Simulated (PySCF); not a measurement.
# Ways to converge the SCF of At³⁺ (triplet)

The same problem is solved with other solver options, one edit a run.

The runs use PySCF 2.14.0; method and basis as typed in the scripts.

7 further runs of the same task are left out: 1 for a known fault of the program, 6 that didn't finish.

## 1. The atom

At³⁺ (triplet): 1 atom, charge 3, spin multiplicity 3.

## 2. Base script

File input.py:

```python
from pyscf import gto, scf, mp

mol = gto.M(
    atom='At 0 0 0',
    basis='sbkjc',
    ecp={'At': 'sbkjc'},
    charge=3,
    spin=2,
    verbose=3,
)
mf = scf.UHF(mol)
mf.kernel()
mp.MP2(mf).kernel()
mf.dip_moment()
print('orbital energies (hartree):', [e[max(0, n-3):n+3].round(4) for e, n in zip(mf.mo_energy, mol.nelec)])
```

Launch:

```bash
OMP_NUM_THREADS=1 python input.py
```

The log of this run is left out.

In short: E(SCF) = -8.894286 Eh, E(MP2) − E(SCF) = -0.00601 Eh.

The triplet is typed in the script; nothing here shows that it is the ground state.

## 3. Convergence threshold 1e-13 hartree

Variant 1 changes convergence threshold: default → 1e-13 hartree.

input.py, as its differences from that of step 2:

```diff
@@ -11,2 +11,3 @@
 mf = scf.UHF(mol)
+mf.conv_tol = 1e-13
 mf.kernel()
```

Launch:

```bash
OMP_NUM_THREADS=1 python input.py
```

Standard output:

```text
WARN: HOMO -0.26619129703222 >= LUMO -0.26619129703222

converged SCF energy = -8.89428606123565  <S^2> = 2  2S+1 = 3
E(UMP2) = -8.90029259947613  E_corr = -0.00600653824047316
E(SCS-UMP2) = -8.90146187304147  E_corr = -0.00717581180581562

WARN: System has nonzero charge 3; the dipole moment is origin-dependent.
Location of origin: [0. 0. 0.]

Dipole moment(X, Y, Z, Debye): -0.00000, -0.00000,  0.00000
orbital energies (hartree): [array([-2.0197, -1.397 , -1.397 , -1.0604, -0.41  , -0.4046]), array([-1.8278, -1.0077, -0.9551, -0.9551])]
```

Run time: 1.2 s. Hardware: 1 thread of Arm Neoverse N1, shared host.

Result: E(SCF) = -8.894286 Eh (no change), E(MP2) − E(SCF) = -0.00601 Eh.

## 4. Smearing width 0.2 hartree

Variant 2 changes smearing width: none → 0.2 hartree; step after the SCF: mp2 → none.

input.py, as its differences from that of step 2:

```diff
@@ -1,2 +1,2 @@
-from pyscf import gto, scf, mp
+from pyscf import gto, scf
 
@@ -11,4 +11,4 @@
 mf = scf.UHF(mol)
+mf = scf.addons.smearing_(mf, sigma=0.2, method='fermi')
 mf.kernel()
-mp.MP2(mf).kernel()
 mf.dip_moment()
```

Launch:

```bash
OMP_NUM_THREADS=1 python input.py
```

Standard output:

```text
converged SCF energy = -8.50955222838521  <S^2> = -1.7763568e-15  2S+1 = 1

WARN: System has nonzero charge 3; the dipole moment is origin-dependent.
Location of origin: [0. 0. 0.]

Dipole moment(X, Y, Z, Debye):  0.00000,  0.00000,  0.00000
orbital energies (hartree): [array([-1.9289, -1.1427, -1.1427, -1.1427, -0.4071, -0.4071]), array([-1.9289, -1.1427, -1.1427, -1.1427])]
```

It took 1.1 s on 1 thread of Arm Neoverse N1, shared host.

The smearing width (0.2 hartree) was meant as a poor choice, so the numbers below may not describe At³⁺ (triplet) as the base run means it. Result: E(SCF) = -8.509552 Eh, ⟨S²⟩ = 0.000.

Smearing with one chemical potential does not keep the typed spin. The energy is that at the smeared occupations, without the entropy term. Smearing with one chemical potential need not keep the typed spin, and ⟨S²⟩ has no meaning at fractional occupations. Both spins end with the same levels: the smearing has lost the typed open shell.

## 5. Level shift 0.3 hartree

Variant 3 changes level shift: none → 0.3 hartree.

input.py, as its differences from that of step 2:

```diff
@@ -11,2 +11,3 @@
 mf = scf.UHF(mol)
+mf.level_shift = 0.3
 mf.kernel()
```

Launch:

```bash
OMP_NUM_THREADS=1 python input.py
```

Standard output:

```text
WARN: HOMO -0.212856667671659 >= LUMO -0.212856667671659

converged SCF energy = -8.89428606123128  <S^2> = 2  2S+1 = 3
E(UMP2) = -8.90029260562113  E_corr = -0.00600654438984514
E(SCS-UMP2) = -8.901461879769  E_corr = -0.00717581853772193

WARN: System has nonzero charge 3; the dipole moment is origin-dependent.
Location of origin: [0. 0. 0.]

Dipole moment(X, Y, Z, Debye):  0.00000,  0.00000,  0.00000
orbital energies (hartree): [array([-2.0197, -1.397 , -1.397 , -1.0604, -0.41  , -0.4046]), array([-1.8278, -1.0077, -0.9551, -0.9551])]
```

Wall time 1.2 s (1 thread of Arm Neoverse N1, shared host).

This run: E(SCF) = -8.894286 Eh (no change), E(MP2) − E(SCF) = -0.00601 Eh.

## 6. DIIS space 2

Variant 4 changes DIIS space: default → 2.

input.py, as its differences from that of step 2:

```diff
@@ -11,2 +11,3 @@
 mf = scf.UHF(mol)
+mf.diis_space = 2
 mf.kernel()
```

Launch:

```bash
OMP_NUM_THREADS=1 python input.py
```

Standard output:

```text
WARN: HOMO -0.26619129703222 >= LUMO -0.26619129703222

converged SCF energy = -8.89428606123443  <S^2> = 2  2S+1 = 3
E(UMP2) = -8.90029259621685  E_corr = -0.00600653498242411
E(SCS-UMP2) = -8.90146186948152  E_corr = -0.00717580824709125

WARN: System has nonzero charge 3; the dipole moment is origin-dependent.
Location of origin: [0. 0. 0.]

Dipole moment(X, Y, Z, Debye): -0.00000,  0.00000,  0.00000
orbital energies (hartree): [array([-2.0197, -1.397 , -1.397 , -1.0604, -0.41  , -0.4046]), array([-1.8278, -1.0077, -0.9551, -0.9551])]
```

Wall time 1.1 s (1 thread of Arm Neoverse N1, shared host).

Outcome: E(SCF) = -8.894286 Eh (no change), E(MP2) − E(SCF) = -0.00601 Eh.

## 7. Convergence threshold 1e-16 hartree

Variant 5 changes convergence threshold: default → 1e-16 hartree.

input.py, as its differences from that of step 2:

```diff
@@ -11,2 +11,3 @@
 mf = scf.UHF(mol)
+mf.conv_tol = 1e-16
 mf.kernel()
```

Launch:

```bash
OMP_NUM_THREADS=1 python input.py
```

Standard output:

```text
WARN: HOMO -0.26619129703222 >= LUMO -0.26619129703222

converged SCF energy = -8.89428606123566  <S^2> = 2  2S+1 = 3
E(UMP2) = -8.90029259947603  E_corr = -0.00600653824037665
E(SCS-UMP2) = -8.90146187304137  E_corr = -0.00717581180571038

WARN: System has nonzero charge 3; the dipole moment is origin-dependent.
Location of origin: [0. 0. 0.]

Dipole moment(X, Y, Z, Debye): -0.00000,  0.00000,  0.00000
orbital energies (hartree): [array([-2.0197, -1.397 , -1.397 , -1.0604, -0.41  , -0.4046]), array([-1.8278, -1.0077, -0.9551, -0.9551])]
```

Wall time 1.6 s (1 thread of Arm Neoverse N1, shared host).

Outcome: E(SCF) = -8.894286 Eh (no change), E(MP2) − E(SCF) = -0.00601 Eh.

## 8. Convergence threshold 1e-07 hartree

Variant 6 changes convergence threshold: default → 1e-07 hartree.

input.py, as its differences from that of step 2:

```diff
@@ -11,2 +11,3 @@
 mf = scf.UHF(mol)
+mf.conv_tol = 1e-07
 mf.kernel()
```

Launch:

```bash
OMP_NUM_THREADS=1 python input.py
```

Standard output:

```text
WARN: HOMO -0.26619129703222 >= LUMO -0.26619129703222

converged SCF energy = -8.89428606123522  <S^2> = 2  2S+1 = 3
E(UMP2) = -8.90029260130533  E_corr = -0.00600654007010557
E(SCS-UMP2) = -8.90146187504755  E_corr = -0.00717581381233404

WARN: System has nonzero charge 3; the dipole moment is origin-dependent.
Location of origin: [0. 0. 0.]

Dipole moment(X, Y, Z, Debye): -0.00000, -0.00000,  0.00000
orbital energies (hartree): [array([-2.0197, -1.397 , -1.397 , -1.0604, -0.41  , -0.4046]), array([-1.8278, -1.0077, -0.9551, -0.9551])]
```

It took 1.6 s on 1 thread of Arm Neoverse N1, shared host.

Outcome: E(SCF) = -8.894286 Eh (no change), E(MP2) − E(SCF) = -0.00601 Eh.

## 9. All runs together

```
                                     run  E(SCF) (hartree)  from base (eV)              after the SCF
                                    base         -8.894286               0  MP2 correlation -0.163 eV
     convergence threshold 1e-13 hartree         -8.894286          0.0000  MP2 correlation -0.163 eV
smearing width 0.2 hartree (poor choice)         -8.509552  not comparable                        n/a
                 level shift 0.3 hartree         -8.894286          0.0000  MP2 correlation -0.163 eV
                            DIIS space 2         -8.894286          0.0000  MP2 correlation -0.163 eV
     convergence threshold 1e-16 hartree         -8.894286          0.0000  MP2 correlation -0.163 eV
     convergence threshold 1e-07 hartree         -8.894286          0.0000  MP2 correlation -0.163 eV
```

Wall time on 1 thread of Arm Neoverse N1, shared host, start-up included: base 1.1 s; convergence threshold 1e-13 hartree 1.2 s; smearing width 0.2 hartree (poor choice) 1.1 s; level shift 0.3 hartree 1.2 s; DIIS space 2 1.1 s; convergence threshold 1e-16 hartree 1.6 s; convergence threshold 1e-07 hartree 1.6 s.

What this shows: The SCF energy stays the same, to the digits that matter, with convergence threshold 1e-13 hartree or level shift 0.3 hartree or DIIS space 2 or convergence threshold 1e-16 hartree or convergence threshold 1e-07 hartree. Rows marked «poor choice» come from settings spoiled on purpose.
